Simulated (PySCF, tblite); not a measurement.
# C₄H₁₄GeOSi₂: geometry, infrared bands and NMR shifts

What infrared bands and NMR shifts should C₄H₁₄GeOSi₂ (`CC(=O)[C@H]([SiH3])C[SiH2][GeH3]`) show?

Programs: tblite 0.8.0 and PySCF 2.14.0, with density-fitted response routines of our own. Each step states its level of theory. These are calculated values for one molecule in the gas phase, unless marked as measured. Atoms count from 0, in the outputs and in this text.

## 1. Starting geometry

22 atoms, charge 0, multiplicity 1; geometry from: force field or distance geometry start.

Bonds of the start (Å): C0–C1 1.49, C1–O2 1.23, C1–C3 1.51, C3–Si4 1.88, C3–C5 1.54, C5–Si6 1.89, Si6–Ge7 2.31, C0–H8 1.11, C0–H9 1.10, C0–H10 1.12, C3–H11 1.10, Si4–H12 1.47, Si4–H13 1.47, Si4–H14 1.47, C5–H15 1.12, C5–H16 1.10, Si6–H17 1.48, Si6–H18 1.48, Ge7–H19 1.55, Ge7–H20 1.54, Ge7–H21 1.55.

## 2. Optimising the geometry with GFN2-xTB

Job settings and geometry (Å):

```
{"job": {"kind": "relax", "xc": "GFN2-xTB", "basis": "xTB"}, "charge": 0, "multiplicity": 1}
C     -0.671300     2.294300     0.231200
C     -0.912600     0.931300     0.789100
O     -1.127300     0.808800     1.997800
C     -0.844700    -0.296200    -0.087600
Si    -2.527800    -1.142000    -0.098500
C      0.228000    -1.293200     0.394500
Si     1.972000    -0.587000     0.246500
Ge     2.427400    -0.033300    -1.946800
H     -0.474800     2.255200    -0.857700
H      0.188300     2.763800     0.739000
H     -1.582100     2.922500     0.403900
H     -0.630900    -0.021600    -1.128600
H     -2.882200    -1.584000     1.261200
H     -3.533200    -0.188000    -0.590200
H     -2.484400    -2.293300    -1.004000
H      0.052500    -1.582700     1.467000
H      0.200800    -2.208400    -0.223000
H      2.937700    -1.605200     0.703500
H      2.094300     0.613200     1.096600
H      1.454400     1.080200    -2.403900
H      3.878600     0.473500    -2.063400
H      2.227000    -1.288700    -2.840500
```

On the command line:

```
OMP_NUM_THREADS=1 python probes_run.py task.json out
```

The driver reads the jobs from task.json and runs them one after another.

Standard output:

```text
step      E/eV     max force
  0    -683.77606    2.028
  1    -683.86559    1.942
  2    -683.92762    0.602
  3    -683.96870    0.465
  4    -684.01800    0.565
  5    -684.03447    0.339
  6    -684.05221    0.263
  7    -684.06221    0.301
  8    -684.07307    0.276
  9    -684.07899    0.194
 10    -684.08254    0.149
 11    -684.08492    0.153
 12    -684.08739    0.156
 13    -684.08947    0.141
 14    -684.09087    0.115
 15    -684.09167    0.065
 16    -684.09217    0.061
 17    -684.09255    0.058
 18    -684.09296    0.085
 19    -684.09346    0.093
 20    -684.09404    0.069
 21    -684.09457    0.053
 22    -684.09505    0.045
 23    -684.09558    0.066
 24    -684.09630    0.081
 25    -684.09716    0.066
 26    -684.09799    0.060
 27    -684.09871    0.066
 28    -684.09945    0.066
 29    -684.10037    0.072
 30    -684.10155    0.082
 31    -684.10299    0.096
 32    -684.10467    0.092
 33    -684.10652    0.105
 34    -684.10827    0.097
 35    -684.10965    0.089
 36    -684.11079    0.093
 37    -684.11217    0.097
 38    -684.11404    0.123
 39    -684.11609    0.122
 40    -684.11776    0.096
 41    -684.11906    0.098
 42    -684.12034    0.098
 43    -684.12177    0.092
 44    -684.12321    0.088
 45    -684.12429    0.110
 46    -684.12554    0.162
 47    -684.12697    0.097
 48    -684.12996    0.096
 49    -684.13158    0.102
 50    -684.13397    0.127
 51    -684.13544    0.098
 52    -684.13693    0.079
 53    -684.13813    0.078
 54    -684.13948    0.100
 55    -684.14175    0.106
 56    -684.14439    0.095
 57    -684.14648    0.104
 58    -684.14813    0.094
 59    -684.14948    0.076
 60    -684.15104    0.077
 61    -684.15240    0.125
 62    -684.15403    0.121
 63    -684.15541    0.087
 64    -684.15712    0.066
 65    -684.15797    0.072
 66    -684.15928    0.094
 67    -684.16016    0.092
 68    -684.16151    0.082
 69    -684.16323    0.114
 70    -684.16527    0.123
 71    -684.16678    0.072
 72    -684.16770    0.057
 73    -684.16843    0.062
 74    -684.16903    0.092
 75    -684.16967    0.069
 76    -684.17009    0.029
 77    -684.17033    0.028
 78    -684.17052    0.042
 79    -684.17090    0.052
 80    -684.17128    0.053
 81    -684.17165    0.055
 82    -684.17192    0.051
 83    -684.17219    0.060
 84    -684.17251    0.060
 85    -684.17290    0.051
 86    -684.17336    0.043
 87    -684.17381    0.048
 88    -684.17422    0.050
 89    -684.17458    0.049
 90    -684.17495    0.050
 91    -684.17533    0.048
 92    -684.17560    0.074
 93    -684.17585    0.038
 94    -684.17606    0.032
 95    -684.17649    0.057
 96    -684.17680    0.070
 97    -684.17742    0.077
 98    -684.17786    0.041
 99    -684.17808    0.029
100    -684.17821    0.039
101    -684.17835    0.042
102    -684.17855    0.050
103    -684.17888    0.034
104    -684.17918    0.044
105    -684.17951    0.055
106    -684.17980    0.043
107    -684.18006    0.030
108    -684.18036    0.043
109    -684.18076    0.053
110    -684.18116    0.054
111    -684.18147    0.042
112    -684.18171    0.137
113    -684.18207    0.078
114    -684.18310    0.087
115    -684.18503    0.111
116    -684.18395    0.602
117    -684.18864    0.120
118    -684.19125    0.098
119    -684.19537    0.397
120    -684.20028    0.184
121    -684.20921    0.298
122    -684.22383    0.289
123    -684.24714    0.290
124    -684.26586    0.324
125    -684.17499    1.630
126    -684.27217    0.387
127    -684.29262    0.343
128    -684.29994    0.211
129    -684.31390    0.218
130    -684.32255    0.160
131    -684.32725    0.326
132    -684.33044    0.152
133    -684.33278    0.134
134    -684.33523    0.097
135    -684.33668    0.101
136    -684.33847    0.116
137    -684.34022    0.094
138    -684.34150    0.092
139    -684.34248    0.070
140    -684.34325    0.065
141    -684.34390    0.051
142    -684.34454    0.064
143    -684.34518    0.065
144    -684.34580    0.057
145    -684.34638    0.069
146    -684.34704    0.063
147    -684.34779    0.062
148    -684.34841    0.047
149    -684.34879    0.034
150    -684.34909    0.032
151    -684.34946    0.038
152    -684.34996    0.045
153    -684.35050    0.052
154    -684.35103    0.062
155    -684.35160    0.072
156    -684.35231    0.097
157    -684.35316    0.097
158    -684.35400    0.063
159    -684.35467    0.060
160    -684.35521    0.058
161    -684.35575    0.058
162    -684.35636    0.053
163    -684.35698    0.049
164    -684.35755    0.052
165    -684.35803    0.053
166    -684.35849    0.061
167    -684.35892    0.048
168    -684.35933    0.038
169    -684.35963    0.033
170    -684.35983    0.032
171    -684.36003    0.027
172    -684.36024    0.039
173    -684.36047    0.048
174    -684.36073    0.045
175    -684.36099    0.032
176    -684.36124    0.037
177    -684.36146    0.036
178    -684.36169    0.030
179    -684.36196    0.038
180    -684.36230    0.042
181    -684.36268    0.050
182    -684.36306    0.053
183    -684.36336    0.058
184    -684.36369    0.039
185    -684.36401    0.030
186    -684.36450    0.035
187    -684.36475    0.037
188    -684.36519    0.039
189    -684.36562    0.037
190    -684.36610    0.053
191    -684.36650    0.093
192    -684.36691    0.050
193    -684.36725    0.024
194    -684.36739    0.021
195    -684.36748    0.022
196    -684.36754    0.017
197    -684.36761    0.012
198    -684.36767    0.011
199    -684.36771    0.010
```

Hardware: 1 thread of Arm Neoverse N1, shared host.

Relaxation path: (not every step is listed)

| step | energy from step 0 (eV) | largest force (eV/Å) |
| --- | --- | --- |
| 0 | 0.0000 | 2.0281 |
| 1 | -0.0895 | 1.9423 |
| 2 | -0.1516 | 0.6016 |
| 3 | -0.1926 | 0.4655 |
| 4 | -0.2419 | 0.5655 |
| 5 | -0.2584 | 0.3394 |
| 6 | -0.2761 | 0.2628 |
| 7 | -0.2862 | 0.3015 |
| 8 | -0.2970 | 0.2759 |
| 26 | -0.3219 | 0.0604 |
| 44 | -0.3471 | 0.0882 |
| 62 | -0.3780 | 0.1213 |
| 80 | -0.3952 | 0.0532 |
| 98 | -0.4018 | 0.0406 |
| 116 | -0.4079 | 0.6016 |
| 134 | -0.5592 | 0.0966 |
| 152 | -0.5739 | 0.0447 |
| 170 | -0.5838 | 0.0321 |
| 188 | -0.5891 | 0.0387 |
| 194 | -0.5913 | 0.0213 |
| 195 | -0.5914 | 0.0220 |
| 196 | -0.5915 | 0.0173 |
| 197 | -0.5915 | 0.0122 |
| 198 | -0.5916 | 0.0114 |
| 199 | -0.5916 | 0.0100 |

Distances of close pairs at the start and the end, largest changes first:

| bond | before (Å) | after (Å) | change (Å) |
| --- | --- | --- | --- |
| Ge7–H19 | 1.548 | 1.499 | -0.049 |
| Ge7–H21 | 1.554 | 1.516 | -0.038 |
| C3–Si4 | 1.884 | 1.920 | +0.036 |
| C5–H15 | 1.125 | 1.091 | -0.034 |
| Ge7–H20 | 1.542 | 1.510 | -0.032 |
| C0–H10 | 1.120 | 1.090 | -0.030 |
| C5–Si6 | 1.887 | 1.917 | +0.030 |
| C1–C3 | 1.510 | 1.486 | -0.024 |

The end geometry stands in the next job.

## 3. Infrared spectrum with GFN2-xTB

Job settings and geometry (Å):

```
{"job": {"kind": "ir", "xc": "GFN2-xTB", "basis": "xTB"}, "charge": 0, "multiplicity": 1}
C     -1.164428     2.016262    -0.425876
C     -0.343061     0.868492     0.087286
O      0.646571     1.054351     0.769705
C     -0.778694    -0.508031    -0.265529
Si    -2.581513    -0.847821     0.300050
C      0.166204    -1.544232     0.332764
Si     2.000320    -0.990350     0.396043
Ge     2.605074     0.549926    -1.244195
H     -1.585799     1.792157    -1.401399
H     -0.547407     2.910329    -0.479605
H     -1.982226     2.204016     0.269471
H     -0.758796    -0.569736    -1.359162
H     -2.692546    -0.501873     1.716510
H     -3.511101    -0.040155    -0.493010
H     -2.842990    -2.270093     0.088158
H     -0.131516    -1.761484     1.359574
H      0.071076    -2.477425    -0.219789
H      2.738509    -2.239540     0.096786
H      2.417620    -0.603386     1.739692
H      3.070674     1.894746    -0.774102
H      3.698294     0.148527    -2.204952
H      1.495323     0.934705    -2.202312
```

Standard output:

```text
mode    cm-1     km/mol
  1      39.4      0.65
  2      61.2      2.91
  3      93.8      1.09
  4     118.4      0.50
  5     132.3      2.31
  6     138.8      4.90
  7     145.5      9.29
  8     149.5     12.90
  9     186.3      0.74
 10     247.2      3.69
 11     301.3      8.46
 12     367.4     39.01
 13     374.2     38.27
 14     402.3     10.13
 15     430.6     27.61
 16     500.7     21.87
 17     516.6     25.77
 18     520.1      8.38
 19     556.4     28.26
 20     580.1     48.45
 21     613.3     30.80
 22     685.7    260.65
 23     720.8     39.63
 24     738.6    570.08
 25     774.0    248.29
 26     777.2    174.33
 27     791.9     38.63
 28     793.4    368.19
 29     827.0    402.00
 30     867.1     84.15
 31     902.2    141.98
 32     903.9    127.55
 33     921.4     38.49
 34     960.2     40.70
 35     999.8     12.53
 36    1055.0     53.95
 37    1096.7     58.15
 38    1141.2     17.89
 39    1190.9     60.92
 40    1253.4     79.51
 41    1296.2     19.80
 42    1370.3     39.70
 43    1445.2     14.22
 44    1457.3     11.91
 45    1483.8      0.47
 46    1689.3    328.63
 47    1848.0    334.96
 48    1942.4    617.62
 49    2014.3    436.02
 50    2101.4    490.45
 51    2261.4    298.11
 52    2282.3     64.94
 53    2286.3    404.74
 54    2291.6    299.65
 55    2908.1     19.37
 56    2969.7     42.21
 57    3003.3     25.10
 58    3006.3      5.62
 59    3043.0      2.44
 60    3051.0     14.24
```

The strongest bands and the atoms that carry them (share of the mass-weighted mode):

```csv
cm⁻¹,km/mol,atoms
739,570.1,"C5 27 %, Si6 21 %, H17 20 %"
793,368.2,"H13 41 %, H14 37 %, H12 11 %"
827,402.0,"H18 30 %, H17 25 %, H19 14 %, H20 13 %"
1848,335.0,"H21 70 %, H20 21 %"
1942,617.6,"H20 70 %, H21 26 %"
2014,436.0,H19 89 %
2101,490.4,H17 96 %
2286,404.7,"H12 76 %, H18 19 %"
```

## 4. Nuclear shieldings: PBE0/pcSseg-1

Settings changed since step 3:

```diff
@@ -1,2 +1,2 @@
-{"job": {"kind": "ir", "xc": "GFN2-xTB", "basis": "xTB"}, "charge": 0, "multiplicity": 1}
+{"job": {"kind": "nmr", "xc": "PBE0", "basis": "pcSseg-1"}, "charge": 0, "multiplicity": 1}
 C     -1.164428     2.016262    -0.425876
```

Method: GIAO PBE0/pcSseg-1 NMR shielding, non-relativistic, gas phase.

Standard output:

```text
coarse grid: 80752 points
cycle   1  E = -2890.8417085842  dE =  6.719e-02  |g| = 1.119e+00  |ddm| = 4.274e+00
cycle   2  E = -2890.4809405621  dE =  3.608e-01  |g| = 1.727e+00  |ddm| = 2.403e+00
cycle   3  E = -2890.9638463179  dE = -4.829e-01  |g| = 4.219e-01  |ddm| = 2.045e+00
cycle   4  E = -2890.9949676718  dE = -3.112e-02  |g| = 7.825e-02  |ddm| = 3.749e-01
cycle   5  E = -2890.9957757057  dE = -8.080e-04  |g| = 1.816e-02  |ddm| = 8.083e-02
cycle   6  E = -2890.9958501195  dE = -7.441e-05  |g| = 6.363e-03  |ddm| = 2.522e-02
cycle   7  E = -2890.9958593869  dE = -9.267e-06  |g| = 1.207e-03  |ddm| = 6.698e-03
final grid: 168144 points
cycle   8  E = -2890.9958341045  dE =  1.928e-07  |g| = 1.879e-03  |ddm| = 4.254e-03
cycle   9  E = -2890.9958326082  dE =  1.496e-06  |g| = 3.471e-03  |ddm| = 4.372e-03
cycle  10  E = -2890.9958347136  dE = -2.105e-06  |g| = 3.865e-04  |ddm| = 2.980e-03
cycle  11  E = -2890.9958347417  dE = -2.805e-08  |g| = 4.076e-05  |ddm| = 3.544e-04
cycle  12  E = -2890.9958347420  dE = -3.765e-10  |g| = 8.654e-06  |ddm| = 5.745e-05
converged SCF energy = -2890.9958347420

GIAO shielding tensors (ppm)
atom      isotropic    diamagn.    paramagn.     s11        s22        s33       span
  0 C      156.026     253.984     -97.958    138.488    142.575    187.015     48.527
  1 C      -34.934     254.909    -289.843   -117.870    -90.988    104.056    221.926
  2 O     -297.926     407.429    -705.355   -817.299   -404.819    328.341   1145.640
  3 C      148.152     258.940    -110.787    120.209    141.094    183.154     62.946
  4 Si     413.595     880.856    -467.261    380.122    398.123    462.540     82.418
  5 C      178.263     252.200     -73.937    167.576    175.440    191.772     24.196
  6 Si     426.348     878.346    -451.998    382.462    419.157    477.424     94.962
  7 Ge    1704.549    2758.159   -1053.609   1652.818   1694.340   1766.491    113.674
  8 H       29.431      31.874      -2.442     26.690     29.360     32.244      5.554
  9 H       29.415      30.591      -1.176     25.423     28.419     34.404      8.981
 10 H       29.617      30.069      -0.451     25.620     28.938     34.294      8.674
 11 H       29.225      34.757      -5.532     26.205     29.232     32.238      6.033
 12 H       28.043      29.911      -1.869     24.752     26.374     33.002      8.251
 13 H       27.318      29.497      -2.179     23.404     26.058     32.492      9.088
 14 H       27.738      29.285      -1.547     23.930     26.279     33.005      9.074
 15 H       30.913      32.335      -1.423     24.716     30.566     37.456     12.741
 16 H       30.916      31.769      -0.854     25.354     29.456     37.936     12.582
 17 H       27.534      28.008      -0.474     23.074     25.538     33.990     10.915
 18 H       26.987      28.555      -1.569     23.598     24.499     32.863      9.265
 19 H       28.628      30.524      -1.896     21.871     23.797     40.215     18.344
 20 H       28.834      29.553      -0.718     21.939     22.251     42.313     20.374
 21 H       29.305      31.927      -2.622     22.013     26.778     39.124     17.111
```

Run time: 2 min. Hardware: 1 thread of Arm Neoverse N1, shared host; peak memory 1.1 GiB.

The references, computed at this level on geometries of the same kind, shield at (ppm): 1H TMS 31.72, 13C TMS 186.9, 29Si TMS 349.2, 17O H2O 336.1, 73Ge GeMe4 1331. Their shielding less the atom's gives the shift. The references are single molecules in the gas phase, so shifts against H2O, NH3, PH3, H3PO4 or CFCl3 are not on the usual liquid scales and can be off by tens of ppm. Atoms listed in one row are averaged.

```csv
atoms,environment,σ (ppm),δ (ppm)
C1,ketone carbonyl carbon,-34.9,221.9
C3,"sp3 CH bonded to Si, α to a carbonyl",148.2,38.8
C0,methyl carbon α to a carbonyl,156.0,30.9
C5,sp3 CH2 bonded to Si,178.3,8.7
H18,"hydrogen on a silicon bonded to C, Ge",26.99,4.73
H17,"hydrogen on a silicon bonded to C, Ge",27.53,4.18
"H12, H13, H14",hydrogen on a silicon bonded to C,27.70,4.02
"H19, H20, H21",hydrogen on a germanium bonded to Si,28.92,2.79
H11,"hydrogen on an sp3 CH bonded to Si, α to a carbonyl",29.23,2.49
"H8, H9, H10",hydrogen on a methyl carbon α to a carbonyl,29.49,2.23
H15,hydrogen on an sp3 CH2 bonded to Si,30.91,0.80
H16,hydrogen on an sp3 CH2 bonded to Si,30.92,0.80
O2,ketone oxygen,-297.9,634.0
Si4,"silicon bonded to C, 3 H",413.6,-64.4
Si6,"silicon bonded to C, Ge, 2 H",426.3,-77.2
Ge7,"germanium bonded to Si, 3 H",1705,-374
```

The run also stored atomic charges by several schemes (e):

| atoms | Mulliken | IAO | Hirshfeld | ESP fit |
| --- | --- | --- | --- | --- |
| C0 | -0.24 | -0.47 | -0.12 | -0.57 |
| C1 | 0.20 | 0.40 | 0.18 | 0.62 |
| O2 | -0.41 | -0.41 | -0.17 | -0.48 |
| C3 | -0.56 | -0.41 | -0.11 | -0.07 |
| Si4 | 0.50 | 0.60 | 0.33 | 0.32 |
| C5 | -0.47 | -0.52 | -0.16 | -0.30 |
| Si6 | 0.60 | 0.51 | 0.23 | 0.40 |
| Ge7 | -0.20 | 0.16 | 0.17 | 0.08 |

Mayer bond orders: C0–C1 1.03, C1–O2 1.86, C1–C3 0.97, C3–Si4 0.83, C3–C5 1.02, C5–Si6 0.87, Si6–Ge7 0.88.

## 5. Summary of results

| quantity | value |
| --- | --- |
| strongest single infrared mode (GFN2-xTB) | 1942 cm⁻¹, 618 km/mol |
| zero-point energy (GFN2-xTB) | 96.7 kcal/mol |
| 13C shifts against TMS (PBE0/pcSseg-1) | 221.9, 38.8, 30.9, 8.7 ppm |
| 1H shifts against TMS (PBE0/pcSseg-1, means over atoms taken as alike) | 4.73, 4.18, 4.02, 2.79, 2.49, 2.23, 0.80, 0.80 ppm |
| 17O shifts against H2O (PBE0/pcSseg-1) | 634.0 ppm |
| 29Si shifts against TMS (PBE0/pcSseg-1) | -64.4, -77.2 ppm |
| 73Ge shifts against GeMe4 (PBE0/pcSseg-1) | -374 ppm |

What this shows: Relaxing lowered the energy by 0.592 eV in 199 steps; the close pair that moved most is Ge7–H19, from 1.548 to 1.499 Å. No mode is imaginary among the 60: a minimum at this level. The strongest single mode, at 1942 cm⁻¹, moves mainly H20. GFN2-xTB is a fitted tight-binding method: band positions and strengths are rough. Its intensities can rank the bands wrongly. C1 (ketone carbonyl carbon) lies farthest downfield among carbon, at 221.9 ppm; the double bond to the heteroatom, with no lone-pair donor beside it, deshields it most. At PBE0/pcSseg-1: The widest tensor belongs to O2: span 1146 ppm, with a paramagnetic part of -705 ppm. Spin-orbit coupling is left out, which matters for shieldings and couplings at and beside the heavy atoms.
